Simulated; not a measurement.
# Ge3Br: candidate structures, part 2 of 2

Aim: relax 2 candidate structures of Ge3Br by the same steps and rank them by energy.

DFT PBE, scalar-relativistic, plane waves, PAW. The steps go on from the part before.

## (6) Quick check of gap, pressure and forces (candidate B)

input.yaml

```yaml
crystal:
  lattice:
    - [4.5613872649, 0.0, 0.0]
    - [-2.2806936324, 3.950277248, 0.0]
    - [0.0, 0.0, 4.8140709181]
  atoms:
    - { symbol: Ge, position: [0.0, 0.0, 0.5] }
    - { symbol: Ge, position: [0.3333333333, 0.6666666667, 0.0] }
    - { symbol: Ge, position: [0.6666666667, 0.3333333333, 0.0] }
    - { symbol: Br, position: [0.0, 0.0, 0.0] }
basis:
  ecutwfc: 420
kpoints:
  mp_grid: { grid: [6, 6, 4] }
hamiltonian:
  xc: pbe
scf:
  occupations: { method: gaussian, width: 0.1 }
  lower_state_search: "off"
output:
  forces: true
  stress: true
  eigenvalues: true
```

The run is started by

```
$ dft run input.yaml --threads 1 --pin off --max-ram 2560MiB --backend cpu --events-out ev --progress --plain --runs-dir out
```

Log, cut to the lines that bear on the results:

```text
[...]
SCF converged after 8 iterations
Free energy (F): -15662.718482 eV
[...]
E sigma→0 (E₀):  -15662.707255 eV
Entropy (-TS):   -0.022455 eV (-5.614 meV/atom)
Fermi energy:    9.040799 eV
[...]
--- Forces (eV/Å), atoms counted from 1 ---
  atom   1  Ge    -0.00000000    -0.00000000     0.00000000
  atom   2  Ge     0.00000000    -0.00000000     0.00000000
  atom   3  Ge    -0.00000000     0.00000000    -0.00000000
  atom   4  Br     0.00000000     0.00000000     0.00000000
[...]
--- Stress (GPa, compression-positive) ---
       21.031215       0.000000      -0.000000
        0.000000      21.031215      -0.000000
       -0.000000      -0.000000      20.973293
  P = ⅓ Tr σ = 21.0119 GPa (210.119 kbar)
--- Band table (eV; the first three rows and the last of 21) ---
[...]
```

It took 4 s on 1 thread of Arm Neoverse V1, shared host; peak memory 0.34 GiB.

Read-out: pressure 21.0 GPa, largest force 0.00 eV/Å, gap on this mesh none (metal). With stress or forces this large, a rough relaxation on a coarse mesh goes ahead of the careful one.

## (7) Coarse relaxation (candidate B)

input.yaml, as its differences from that of step 6:

```diff
@@ -23 +23,6 @@
   eigenvalues: true
+relax:
+  adjacent_minimum: "off"
+  f_tol: 0.04
+  max_steps: 70
+  cell: { stress_tol: 0.4 }
```

The run is started by

```
$ dft run input.yaml --threads 1 --pin off --max-ram 2560MiB --backend cpu --events-out ev --progress --plain --runs-dir out
```

Log:

```text
Warning: RAYON_NUM_THREADS=1 ignored (pool sized by the plan → 1); use --threads N
Engine: dft, aarch64-unknown-linux-gnu
Pseudopotentials: kind: paw
Pseudopotential: Ge, paw, valence charge 14, recommended cutoff 420 eV (normal), Ge.paw
Pseudopotential: Br, paw, valence charge 7, recommended cutoff 420 eV (normal), Br.paw
Functional definition: PBE
  parameter kappa = 0.804
  parameter beta = 0.06672455060314922
  exchange = pbe_x(kappa = kappa, mu = beta*pi^2/3)
  correlation = pbe_c(beta = beta)
Crystal: 4 atoms, lattice volume = 86.744 Å³
Basis set: ecut = 420 eV, 1691 PW (Γ), exchange–correlation on 64×64×72 points (8 copies of the dense FFT grid, shifted against one another)
Bands: 30, of which v1, the nominal top of the filled ones, is band 25 counted from 1 (24 counted from 0)
Symmetry: 24 space group operations
Space group: P6/mmm (ITA 191), of the structure as read, at distance tolerance 4.4e-5 Å
k-points: 21 of 144
Non-local potential: Ge, projectors of the file, l = 0: 2, l = 1: 2, l = 2: 3, l = 3: 1
Non-local potential: Br, projectors of the file, l = 0: 2, l = 1: 2, l = 2: 2
PAW form: soft (Blöchl's): semilocal exchange-correlation on the pseudo side does not see the compensation charge
PAW one-centre angular grid: Ge, 590 points (default); XC on 64 Gauss nodes
PAW one-centre angular grid: Br, 110 points (default); XC on 64 Gauss nodes
Initial density: superposition of atomic densities (neutral atoms: chi_scale 0, normalization atom), corrected by the library's trained network
Initial wavefunctions: pseudopotential atomic-orbital guess
Functional: x = pbe(κ = 0.804, μ = 0.2195149727645171), c = pbe(β = 0.06672455060314922)
SCF iter   1: F=—  HF=-15662.734114 eV  |F-HF|=—  |Δ(HF+E_count)|=         —  Δρ=5.52e-3  dr2=9.77e-2  ethr=1.77e-3  ⟨swp⟩=6.0  Hψ=2606  notcnv=0
preconditioner: auto → Kerker (q_TF=auto, 2.481 Å⁻¹)  [metal: Δε(μ)=0.031 eV  Ē_g=20.570 eV  σ=0.100 eV  W_gap=0.17  n_scr=20 (ndim 8)  ℏωp=27.9 eV  f_vac=0.000  D(μ)=4.40/eV (n_scr^D=28)]
SCF iter   2: F=—  HF=-15662.720630 eV  |F-HF|=—  |Δ(HF+E_count)|=   1.35e-2  Δρ=2.63e-3  dr2=1.78e-2  ethr=1.99e-4  ⟨swp⟩=1.0  Hψ=800  notcnv=0
preconditioner: auto → Resta (q_TF=auto, 2.481 Å⁻¹)  ε∞=2.8  [insulator: Δε(μ)=0.124 eV  Ē_g=20.581 eV  σ=0.100 eV  W_gap=0.53  n_scr=20 (ndim 8)  ℏωp=27.9 eV  f_vac=0.000  D(μ)=4.51/eV (n_scr^D=52)  ε∞_Penn≈2.8]
SCF iter   3: F=—  HF=-15662.718453 eV  |F-HF|=—  |Δ(HF+E_count)|=   2.18e-3  Δρ=9.67e-4  dr2=7.37e-4  ethr=3.63e-5  ⟨swp⟩=2.6  Hψ=955  notcnv=0  defer=1
SCF iter   4: F=—  HF=-15662.718440 eV  |F-HF|=—  |Δ(HF+E_count)|=   1.29e-5  Δρ=3.95e-4  dr2=1.80e-4  ethr=1.50e-6  ⟨swp⟩=2.0  Hψ=1018  notcnv=0  defer=1
SCF iter   5: F=—  HF=-15662.718481 eV  |F-HF|=—  |Δ(HF+E_count)|=   4.05e-5  Δρ=1.20e-4  dr2=2.09e-5  ethr=3.67e-7  ⟨swp⟩=2.0  Hψ=975  notcnv=0  defer=1
SCF iter   6: F=—  HF=-15662.718482 eV  |F-HF|=—  |Δ(HF+E_count)|=   1.52e-6  Δρ=2.95e-5  dr2=8.56e-7  ethr=4.26e-8  ⟨swp⟩=2.0  Hψ=1062  notcnv=0  defer=1
SCF iter   7: F=—  HF=-15662.718483 eV  |F-HF|=—  |Δ(HF+E_count)|=   4.48e-7  Δρ=1.13e-5  dr2=1.48e-7  ethr=2.04e-10  ⟨swp⟩=9.4  Hψ=3142  notcnv=0
SCF iter   8: F=-15662.718482 eV  HF=-15662.718482 eV  |F-HF|=1.43e-9  |Δ(HF+E_count)|=   3.93e-8  Δρ=2.10e-6  dr2=2.83e-9  ethr=2.04e-10  ⟨swp⟩=4.7  Hψ=2335  notcnv=0
SCF 1 converged in 8 iterations: F = -15662.718482 eV  dr2 = 2.83e-9
relax step   1: F+E_penalty+E_count = -15662.71848247 eV  Δ(F+E_penalty+E_count) = +0.000e0 eV  max|allowed force component| = 1.966e-17 eV/Å  Δτ_max = 0.0000 Å  P = +21.012 GPa  Ω = 86.744 Å³  (8 SCF iters, dr2 threshold 1.00e-7 eV, accepted)
Crystal: 4 atoms, lattice volume = 99.924 Å³
Basis set: ecut = 420 eV, 1955 PW (Γ), exchange–correlation on 64×64×72 points (8 copies of the dense FFT grid, shifted against one another)
Initial density: handed on by an earlier stage of this run
Initial wavefunctions: those handed on with the density
iter 1 solved again at ethr=3.06e-4 eV; its pass at ethr=3.10e-3 eV (dr2=1.50e-1 eV) is discarded
SCF iter   1: F=—  HF=-15663.960622 eV  |F-HF|=—  |Δ(HF+E_count)|=         —  Δρ=6.99e-3  dr2=1.49e-1  ethr=3.06e-4  ⟨swp⟩=1.1  Hψ=3229  notcnv=0
preconditioner: auto → LDOS  [metal: Δε(μ)=0.034 eV  Ē_g=20.037 eV  σ=0.100 eV  W_gap=0.19  n_scr=20 (ndim 8)  ℏωp=26.0 eV  f_vac=0.028  D(μ)=4.19/eV (n_scr^D=28)  β→1.0]
SCF iter   2: F=—  HF=-15663.931812 eV  |F-HF|=—  |Δ(HF+E_count)|=   2.88e-2  Δρ=2.41e-3  dr2=9.91e-3  ethr=3.04e-4  ⟨swp⟩=2.0  Hψ=811  notcnv=0
SCF iter   3: F=—  HF=-15663.930556 eV  |F-HF|=—  |Δ(HF+E_count)|=   1.26e-3  Δρ=1.50e-3  dr2=3.70e-3  ethr=2.02e-5  ⟨swp⟩=2.0  Hψ=1128  notcnv=0
SCF iter   4: F=—  HF=-15663.929475 eV  |F-HF|=—  |Δ(HF+E_count)|=   1.08e-3  Δρ=9.00e-4  dr2=1.18e-3  ethr=7.56e-6  ⟨swp⟩=2.0  Hψ=1141  notcnv=0
SCF iter   5: F=—  HF=-15663.928968 eV  |F-HF|=—  |Δ(HF+E_count)|=   5.07e-4  Δρ=3.06e-4  dr2=2.00e-4  ethr=2.40e-6  ⟨swp⟩=2.0  Hψ=1089  notcnv=0
SCF iter   6: F=—  HF=-15663.928956 eV  |F-HF|=—  |Δ(HF+E_count)|=   1.20e-5  Δρ=6.47e-5  dr2=5.02e-6  ethr=4.08e-7  ⟨swp⟩=2.0  Hψ=722  notcnv=0
SCF iter   7: F=-15663.928957 eV  HF=-15663.928957 eV  |F-HF|=1.08e-7  |Δ(HF+E_count)|=   6.63e-7  Δρ=1.65e-5  dr2=1.58e-7  ethr=8.16e-10  ⟨swp⟩=5.9  Hψ=3166  notcnv=0
SCF 2 converged in 7 iterations: F = -15663.928957 eV  dr2 = 1.58e-7
relax step   2: F+E_penalty+E_count = -15663.92895697 eV  Δ(F+E_penalty+E_count) = -1.210e0 eV  max|allowed force component| = 8.627e-17 eV/Å  Δτ_max = 0.0000 Å  P = +9.622 GPa  Ω = 99.924 Å³  energy of the carried Pulay correction = -2.192e-3 eV  (7 SCF iters, dr2 threshold 4.00e-7 eV, accepted)
Crystal: 4 atoms, lattice volume = 112.846 Å³
Basis set: ecut = 420 eV, 2195 PW (Γ), exchange–correlation on 64×64×72 points (8 copies of the dense FFT grid, shifted against one another)
iter 1 solved again at ethr=8.69e-5 eV; its pass at ethr=3.10e-3 eV (dr2=4.26e-2 eV) is discarded
SCF iter   1: F=—  HF=-15664.404297 eV  |F-HF|=—  |Δ(HF+E_count)|=         —  Δρ=3.67e-3  dr2=4.25e-2  ethr=8.69e-5  ⟨swp⟩=1.8  Hψ=3162  notcnv=0
preconditioner: auto → LDOS  [metal: Δε(μ)=0.036 eV  Ē_g=6.976 eV  σ=0.100 eV  W_gap=0.20  n_scr=20 (ndim 8)  ℏωp=14.4 eV  f_vac=0.052  D(μ)=3.91/eV (n_scr^D=22)  β→1.0]
SCF iter   2: F=—  HF=-15664.392899 eV  |F-HF|=—  |Δ(HF+E_count)|=   1.14e-2  Δρ=1.76e-3  dr2=6.36e-3  ethr=8.68e-5  ⟨swp⟩=2.5  Hψ=970  notcnv=0
SCF iter   3: F=—  HF=-15664.392847 eV  |F-HF|=—  |Δ(HF+E_count)|=   5.21e-5  Δρ=1.45e-3  dr2=1.91e-3  ethr=1.30e-5  ⟨swp⟩=2.0  Hψ=1140  notcnv=0
SCF iter   4: F=—  HF=-15664.390804 eV  |F-HF|=—  |Δ(HF+E_count)|=   2.04e-3  Δρ=2.28e-4  dr2=4.42e-5  ethr=3.90e-6  ⟨swp⟩=2.0  Hψ=1145  notcnv=0
SCF iter   5: F=—  HF=-15664.390840 eV  |F-HF|=—  |Δ(HF+E_count)|=   3.66e-5  Δρ=5.76e-5  dr2=1.71e-6  ethr=9.01e-8  ⟨swp⟩=2.0  Hψ=1079  notcnv=0
SCF iter   6: F=-15664.390844 eV  HF=-15664.390843 eV  |F-HF|=4.98e-8  |Δ(HF+E_count)|=   3.05e-6  Δρ=8.34e-6  dr2=3.46e-8  ethr=8.16e-10  ⟨swp⟩=7.1  Hψ=3094  notcnv=0
SCF 3 converged in 6 iterations: F = -15664.390844 eV  dr2 = 3.46e-8
relax step   3: F+E_penalty+E_count = -15664.39084351 eV  Δ(F+E_penalty+E_count) = -4.619e-1 eV  max|allowed force component| = 1.850e-17 eV/Å  Δτ_max = 0.0000 Å  P = +2.245 GPa  Ω = 112.846 Å³  energy of the carried Pulay correction = -4.054e-3 eV  (6 SCF iters, dr2 threshold 4.00e-7 eV, accepted)
[... 10 lines left out ...]
relax step   4: F+E_penalty+E_count = -15664.42667745 eV  Δ(F+E_penalty+E_count) = -3.583e-2 eV  max|allowed force component| = 5.551e-17 eV/Å  Δτ_max = 0.0000 Å  P = +0.316 GPa  Ω = 117.427 Å³  energy of the carried Pulay correction = -4.662e-3 eV  (5 SCF iters, dr2 threshold 4.00e-7 eV, accepted)
[... 9 lines left out ...]
relax step   5: F+E_penalty+E_count = -15664.42808364 eV  Δ(F+E_penalty+E_count) = -1.406e-3 eV  max|allowed force component| = 7.401e-17 eV/Å  Δτ_max = 0.0000 Å  P = -0.006 GPa  Ω = 118.295 Å³  energy of the carried Pulay correction = -4.777e-3 eV  (5 SCF iters, dr2 threshold 4.00e-7 eV, accepted)
[... 14 lines left out ...]
relax step   6: F+E_penalty+E_count = -15664.46939137 eV  Δ(F+E_penalty+E_count) = -4.131e-2 eV  max|allowed force component| = 1.110e-16 eV/Å  Δτ_max = 0.0000 Å  P = +0.742 GPa  Ω = 118.295 Å³  stress off target by 7.45e-1 GPa  SCF on the basis re-selected at this cell (its energy is not comparable with the rows above)  (9 SCF iters)
[... 11 lines left out ...]
relax step   7: F+E_penalty+E_count = -15664.47473548 eV  Δ(F+E_penalty+E_count) = -5.344e-3 eV  max|allowed force component| = 1.110e-16 eV/Å  Δτ_max = 0.0000 Å  P = +0.108 GPa  Ω = 120.434 Å³  energy of the carried Pulay correction = -2.601e-4 eV  (5 SCF iters, dr2 threshold 4.00e-7 eV, accepted)
iter 1 solved again at ethr=2.26e-7 eV; its pass at ethr=3.10e-3 eV (dr2=1.11e-4 eV) is discarded
SCF iter   1: F=—  HF=-15664.460983 eV  |F-HF|=—  |Δ(HF+E_count)|=         —  Δρ=6.37e-4  dr2=8.53e-5  ethr=2.26e-7  ⟨swp⟩=3.7  Hψ=4140  notcnv=0
preconditioner: auto → LDOS  [metal: Δε(μ)=0.031 eV  Ē_g=6.688 eV  σ=0.100 eV  W_gap=0.17  n_scr=20 (ndim 8)  ℏωp=14.0 eV  f_vac=0.067  D(μ)=3.85/eV (n_scr^D=22)  β→1.0]
SCF iter   2: F=—  HF=-15664.474973 eV  |F-HF|=—  |Δ(HF+E_count)|=   1.40e-2  Δρ=7.96e-5  dr2=4.22e-5  ethr=1.74e-7  ⟨swp⟩=2.2  Hψ=823  notcnv=0
SCF iter   3: F=—  HF=-15664.474938 eV  |F-HF|=—  |Δ(HF+E_count)|=   3.55e-5  Δρ=5.13e-5  dr2=1.03e-5  ethr=8.61e-8  ⟨swp⟩=1.1  Hψ=633  notcnv=0
SCF iter   4: F=—  HF=-15664.474970 eV  |F-HF|=—  |Δ(HF+E_count)|=   3.25e-5  Δρ=9.38e-6  dr2=1.59e-7  ethr=2.10e-8  ⟨swp⟩=2.0  Hψ=682  notcnv=0
SCF iter   5: F=—  HF=-15664.474971 eV  |F-HF|=—  |Δ(HF+E_count)|=   4.65e-7  Δρ=5.92e-6  dr2=2.78e-8  ethr=3.24e-10  ⟨swp⟩=2.1  Hψ=1156  notcnv=0
SCF iter   6: F=—  HF=-15664.474971 eV  |F-HF|=—  |Δ(HF+E_count)|=   2.95e-8  Δρ=1.70e-6  dr2=1.06e-8  ethr=5.67e-11  ⟨swp⟩=2.0  Hψ=1146  notcnv=0
SCF iter   7: F=-15664.474971 eV  HF=-15664.474971 eV  |F-HF|=2.51e-10  |Δ(HF+E_count)|=  2.18e-11  Δρ=4.65e-7  dr2=1.02e-9  ethr=5.22e-12  ⟨swp⟩=3.3  Hψ=2258  notcnv=0
SCF 8 converged in 7 iterations: F = -15664.474971 eV  dr2 = 1.02e-9
relax step   8: F+E_penalty+E_count = -15664.47497060 eV  Δ(F+E_penalty+E_count) = -2.351e-4 eV  max|allowed force component| = 3.701e-17 eV/Å  Δτ_max = 0.0000 Å  P = +0.103 GPa  Ω = 120.434 Å³  stress off target by 1.17e-1 GPa  SCF on the basis re-selected at this cell (its energy is not comparable with the rows above)  (7 SCF iters)
basis re-selected at this cell: Δ(F+E_penalty+E_count) = -2.351e-4 eV, ΔP = -0.005 GPa vs the last step (what re-selecting the basis moved, of the pressure what is left beyond the Pulay correction that the steps carried, after the strain that the cell walked since its last selection, with what the two solves' SCF thresholds leave and, on support functions, any second-order correction that the steps lacked; it is no measure of the basis error at this ecutwfc). This SCF's stress stands 1.17e-1 GPa from its target on what of the cell is left free (relax.cell.stress_tol is 4.00e-1 GPa) and its largest allowed force component is 3.70e-17 eV/Å (relax.f_tol is 4.00e-2 eV/Å): within both
SCF converged after 7 iterations
Free energy (F): -15664.474971 eV
Harris-Foulkes:  -15664.474971 eV  (|F-HF|=2.51e-10)
Internal energy: -15664.455776 eV  (E = F + TS)
E sigma→0 (E₀):  -15664.465374 eV
Entropy (-TS):   -0.019194 eV (-4.799 meV/atom)
Fermi energy:    5.347351 eV
--- Per-component energies (eV) ---
  E_band       = -598.104619
  E_kinetic    = 457.644430
  E_local      = -8375.854473  (includes V_loc(G=0)·N_el)
  E_nonlocal   = 1310.910048
  E_hartree    = 3610.128897
  E_xc         = -486.256188
  E_vxc        = -290.172905  (∫ρ·V_xc dr)
  E_paw        = -8290.373839  (= ΣΔE_a)
  E_vpaw       = -920.892124  (= ΣTr[D̂ρ^β])
  E_aug_tail   = 0.000850  (compensation charges beyond the density's cutoff)
  E_ewald      = -3890.655500
  E_smearing   = -0.019194  (= −TS)
  E_closure    = -0.000000  (closes the sum)
  Σ components = -15664.474971   (vs F -15664.474971, Δ=0.00e0)
--- Forces (eV/Å), atoms counted from 1 ---
  atom   1  Ge    -0.00000000    -0.00000000     0.00000000
  atom   2  Ge     0.00000000     0.00000000    -0.00000000
  atom   3  Ge    -0.00000000    -0.00000000     0.00000000
  atom   4  Br     0.00000000    -0.00000000     0.00000000
  max |Σ_I F_I| component: 3.98e-30 eV/Å
--- Stress (GPa, compression-positive) ---
        0.095742       0.000000      -0.000000
        0.000000       0.095742      -0.000000
       -0.000000      -0.000000       0.116975
  P = ⅓ Tr σ = 0.1028 GPa (1.028 kbar)
--- Band table (eV; the first three rows and the last of 21) ---
  k-point 0: bands = ["-20.2562", "-20.2170", "-20.2170", "-20.1464", "-20.1464", "-19.2793", "-19.2600", "-19.2600", "-19.2576", "-19.2576", "-19.2376", "-19.2376", "-19.2343", "-19.2288", "-19.2288", "-11.4423", "-3.3516", "-2.2895", "-1.0214", "0.1009", "0.1009", "0.2988", "3.5856", "3.5856", "5.2808", "6.4465", "6.4465", "8.2942", "9.5461", "10.8332"]
  k-point 1: bands = ["-20.2548", "-20.2171", "-20.2171", "-20.1464", "-20.1464", "-19.2793", "-19.2600", "-19.2600", "-19.2576", "-19.2576", "-19.2376", "-19.2376", "-19.2342", "-19.2287", "-19.2287", "-11.4208", "-3.4750", "-3.2265", "0.1593", "0.1593", "0.3190", "0.8614", "3.6210", "3.6210", "4.8453", "5.9739", "5.9739", "8.0077", "8.4206", "10.8257"]
  k-point 2: bands = ["-20.2534", "-20.2172", "-20.2172", "-20.1464", "-20.1464", "-19.2792", "-19.2600", "-19.2600", "-19.2576", "-19.2576", "-19.2376", "-19.2376", "-19.2342", "-19.2287", "-19.2287", "-11.3987", "-3.9478", "-3.2728", "0.2211", "0.2211", "0.3395", "2.9117", "3.6576", "3.6576", "4.5141", "5.5871", "5.5871", "5.9005", "7.7595", "10.9539"]
  k-point 20: bands = ["-20.2533", "-20.2172", "-20.2172", "-20.1463", "-20.1463", "-19.2865", "-19.2725", "-19.2725", "-19.2630", "-19.2489", "-19.2489", "-19.2349", "-19.2260", "-19.2260", "-19.2002", "-11.2593", "-3.7580", "-3.2815", "-3.2815", "2.0229", "2.0229", "3.0387", "3.5793", "3.5793", "3.7637", "6.0876", "7.5846", "7.5846", "8.5767", "8.5767"]
--- Relaxed structure (6 steps of the walk, 6 accepted, 2 SCFs on fresh bases) ---
  F+E_penalty+E_count = -15664.47497060 eV   max|allowed force component| = 3.701e-17 eV/Å   (the final SCF, on the basis selected at the relaxed cell)
  cell:  # Å, volume = 120.4342 Å³
    - [5.10366237002678, -3.22994819555609e-11, 4.2336714142404555e-33]
    - [-2.5518311849854176, 4.419901264798035, -3.4917608305968447e-33]
    - [5.585251056356117e-33, -1.5359440404979323e-33, 5.33894256628372]
  atoms:
    - { symbol: Ge, position: [8.279242180915087e-35, -7.719430528983017e-35, 0.5] }
    - { symbol: Ge, position: [0.33333333333333326, 0.6666666666666666, 2.5394601484966795e-35] }
    - { symbol: Ge, position: [0.6666666666666666, 0.33333333333333326, -1.8765959353762677e-34] }
    - { symbol: Br, position: [1.123210685875639e-34, -4.062858172359984e-36, 7.894465343685587e-35] }
```

Run time: 34 s. Hardware: 1 thread of Arm Neoverse V1, shared host; peak memory 0.39 GiB.

The steps of the relaxation:

| step | E - E(step 1) (eV/cell) | largest force component (eV/Å) | pressure (GPa) | volume (Å³) |
| --- | --- | --- | --- | --- |
| 1 | 0.0000 | 0.0000 | 21.01 | 86.74 |
| 2 | -1.2105 | 0.0000 | 9.62 | 99.92 |
| 3 | -1.6724 | 0.0000 | 2.25 | 112.85 |
| 4 | -1.7082 | 0.0000 | 0.32 | 117.43 |
| 5 | -1.7096 | 0.0000 | -0.01 | 118.29 |
| 6 | -1.7509 | 0.0000 | 0.74 | 118.29 |
| 7 | -1.7563 | 0.0000 | 0.11 | 120.43 |
| 8 | -1.7565 | 0.0000 | 0.10 | 120.43 |

Step 1 is the start. Steps 6, 8 each repeat the geometry before them on a plane-wave basis chosen anew, so the energy can jump there without any move.

|  | before | after | change |
| --- | --- | --- | --- |
| a (Å) | 4.561 | 5.104 | +11.9 % |
| b (Å) | 4.561 | 5.104 | +11.9 % |
| c (Å) | 4.814 | 5.339 | +10.9 % |
| volume (Å³/atom) | 21.69 | 30.11 | +38.8 % |
| shortest distance (Å) | 2.407 | 2.669 | +10.9 % |
| space group (0.01 Å) | P6/mmm | P6/mmm | same |

Forces and stress were held to the start's 24 operations: a distortion of lower symmetry was not tested.

## (8) The relaxation (candidate B)

input.yaml

```yaml
crystal:
  lattice:
    - [5.10366237, 0.0, 0.0]
    - [-2.551831185, 4.4199012648, 0.0]
    - [0.0, 0.0, 5.3389425663]
  atoms:
    - { symbol: Ge, position: [0.0, 0.0, 0.5] }
    - { symbol: Ge, position: [0.3333333333, 0.6666666667, 0.0] }
    - { symbol: Ge, position: [0.6666666667, 0.3333333333, 0.0] }
    - { symbol: Br, position: [0.0, 0.0, 0.0] }
basis:
  ecutwfc: 420
kpoints:
  mp_grid: { grid: [12, 12, 10] }
hamiltonian:
  xc: pbe
scf:
  occupations: { method: gaussian, width: 0.1 }
output:
  forces: true
  stress: true
  eigenvalues: true
relax:
  adjacent_minimum: "off"
  f_tol: 0.01
  max_steps: 80
  cell: { stress_tol: 0.05 }
```

The run is started by

```
$ dft run input.yaml --threads 1 --pin off --max-ram 2560MiB --backend cpu --events-out ev --progress --plain --runs-dir out
```

Log, cut to the lines that bear on the results:

```text
Warning: RAYON_NUM_THREADS=1 ignored (pool sized by the plan → 1); use --threads N
[...]
Pseudopotentials: kind: paw
Pseudopotential: Ge, paw, valence charge 14, recommended cutoff 420 eV (normal), Ge.paw
Pseudopotential: Br, paw, valence charge 7, recommended cutoff 420 eV (normal), Br.paw
Functional definition: PBE
[...]
Crystal: 4 atoms, lattice volume = 120.434 Å³
[...]
  cell:  # Å, volume = 119.7146 Å³
    - [5.114975566408619, -6.634648453422286e-35, 0.0]
    - [-2.5574877832043095, 4.429698780246561, 0.0]
    - [0.0, 0.0, 5.283594777212144]
  atoms:
    - { symbol: Ge, position: [3.637567243635471e-35, 1.60282146513273e-36, 0.5] }
    - { symbol: Ge, position: [0.33333333333333326, 0.6666666666666666, 0.0] }
    - { symbol: Ge, position: [0.6666666666666666, 0.33333333333333326, 0.0] }
    - { symbol: Br, position: [1.1048264834374184e-35, 1.2269385551679766e-35, 0.0] }
```

It took 93 s on 1 thread of Arm Neoverse V1, shared host; peak memory 0.58 GiB.

Relaxation path:

```
step  energy from step 1 (eV/cell)  largest force component (eV/Å)  pressure (GPa)  volume (Å³)
   1                        0.0000                          0.0000           -0.18       120.43
   2                       -0.0037                          0.0000           -0.02       119.80
   3                       -0.0038                          0.0000            0.00       119.71
   4                       -0.0037                          0.0000            0.00       119.71
```

Step 1 is the start. Step 4 repeats the geometry before it on a plane-wave basis chosen anew for that cell, so its energy need not be comparable with the rows above.

|  | before | after | change |
| --- | --- | --- | --- |
| a (Å) | 5.104 | 5.115 | +0.2 % |
| b (Å) | 5.104 | 5.115 | +0.2 % |
| c (Å) | 5.339 | 5.284 | -1.0 % |
| volume (Å³/atom) | 30.11 | 29.93 | -0.6 % |
| shortest distance (Å) | 2.669 | 2.642 | -1.0 % |
| space group (0.01 Å) | P6/mmm | P6/mmm | same |

Forces and stress were held to the start's 24 operations: a distortion of lower symmetry was not tested.

## (9) What came out

The summary covers parts 1 to 2.

Formation energies count from the elements, computed with the same settings in runs not shown here.

Rows marked E are candidates relaxed earlier by the same steps.

| candidate | start | space group at the end | atoms | volume (Å³/atom) | energy above the lowest (meV/atom) | gap on the mesh (eV) | formation energy (eV/atom) |
| --- | --- | --- | --- | --- | --- | --- | --- |
| A | Cu3Au (L1_2) type (Pm-3m, No. 221) | Pm-3m | 4 | 22.03 | 0.0 | 0.00 | +0.498 |
| B | Li3N type (P6/mmm, No. 191) | P6/mmm | 4 | 29.93 | 406.9 | 0.00 | +0.905 |
| E1 | anti-ReO3 type (Pm-3m, No. 221) | Pm-3m | 4 | 37.45 | 772.7 | 0.00 | +1.271 |

In words: A (Pm-3m) is lowest, 407 meV/atom under B. The ranking holds among these candidates alone. The lowest formation energy here, +0.50 eV/atom, is positive, so the elements lie lower than the structures tried; another structure of the compound can lie lower. Spin polarisation is off in the runs that give these values; a magnetic solution could lie lower.
